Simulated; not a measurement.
# CH3BF2 (built from SMILES CB(F)F): a reaction path by the nudged elastic band

Method: PBE-D4/def2-mTZVP; program: unnamed code, Gaussian basis.

## Step 1: The system as given

The first end: 7 atoms, charge 0, spin multiplicity 1.

Atoms are counted from 1 here; the program's logs count them from 0.

Bond lengths: B1–F2 1.323 Å, B1–C3 1.555 Å, B1–F5 1.323 Å, C3–H4 1.092 Å, C3–H6 1.096 Å, C3–H7 1.090 Å. Angles: F2–B1–C3 121.8°, F2–B1–F5 115.8°, C3–B1–F5 122.4°, B1–C3–H4 111.5°, B1–C3–H6 108.8°, B1–C3–H7 112.5°, H4–C3–H6 106.5°, H4–C3–H7 109.7°, H6–C3–H7 107.5°.

Coordinates:

```xyz
7
CH3BF2
B     0.4986   -0.4264    0.5487
F     1.4839   -1.2006    0.1236
C    -0.3974    0.3742   -0.4383
H     0.1804    0.7635   -1.2786
F     0.3123   -0.3979    1.8578
H    -1.1475   -0.3025   -0.8635
H    -0.9304    1.1898    0.0502
```

The second end:

```mol
CH3BF2
  3D, bonds by distance, orders not assigned

  7  5  0  0  0  0  0  0  0  0999 V2000
   -0.2424   -0.0448    1.1295 B   0  0
    1.7925   -0.5623   -1.2476 F   0  0
   -0.7352    0.3094   -0.1154 C   0  0
    0.9738   -0.2816   -0.8673 H   0  0
    0.2568   -0.3856    2.2494 F   0  0
   -1.3641   -0.3684   -0.6814 H   0  0
   -0.6816    1.3334   -0.4673 H   0  0
  1  3  8  0
  1  5  8  0
  2  4  8  0
  3  6  8  0
  3  7  8  0
M  END
```

## Step 2: The band at PBE-D4/def2-mTZVP

The input, neb/in.yaml:

```yaml
crystal:
  periodic: [false, false, false]
  atoms:
    - {symbol: B, position_ang: [0.498562, -0.426397, 0.548652]}
    - {symbol: F, position_ang: [1.483919, -1.200604, 0.123634]}
    - {symbol: C, position_ang: [-0.397402, 0.374166, -0.438308]}
    - {symbol: H, position_ang: [0.180360, 0.763452, -1.278642]}
    - {symbol: F, position_ang: [0.312347, -0.397880, 1.857830]}
    - {symbol: H, position_ang: [-1.147462, -0.302522, -0.863486]}
    - {symbol: H, position_ang: [-0.930424, 1.189784, 0.050219]}
basis:
  gaussian: {orbitals: def2-mTZVP}
hamiltonian: {xc: pbe, dispersion: d4}
neb:
  images: 4
  climbing: true
  max_iterations: 40
  initial_path: idpp
  max_displacement: 0.3
  final_atoms:
    - {symbol: B, position_ang: [-0.242371, -0.044792, 1.129513]}
    - {symbol: F, position_ang: [1.792527, -0.562346, -1.247628]}
    - {symbol: C, position_ang: [-0.735158, 0.309352, -0.115359]}
    - {symbol: H, position_ang: [0.973827, -0.281584, -0.867333]}
    - {symbol: F, position_ang: [0.256796, -0.385646, 2.249388]}
    - {symbol: H, position_ang: [-1.364131, -0.368360, -0.681407]}
    - {symbol: H, position_ang: [-0.681592, 1.333376, -0.467275]}
```

Launch:

```console
dft run in.yaml --threads 2 --pin off --events-out ev --progress --plain --max-ram 4352MiB
```

**Question.** How long does this run take on 2 threads of Arm Neoverse V1, shared host?

About 2 min.
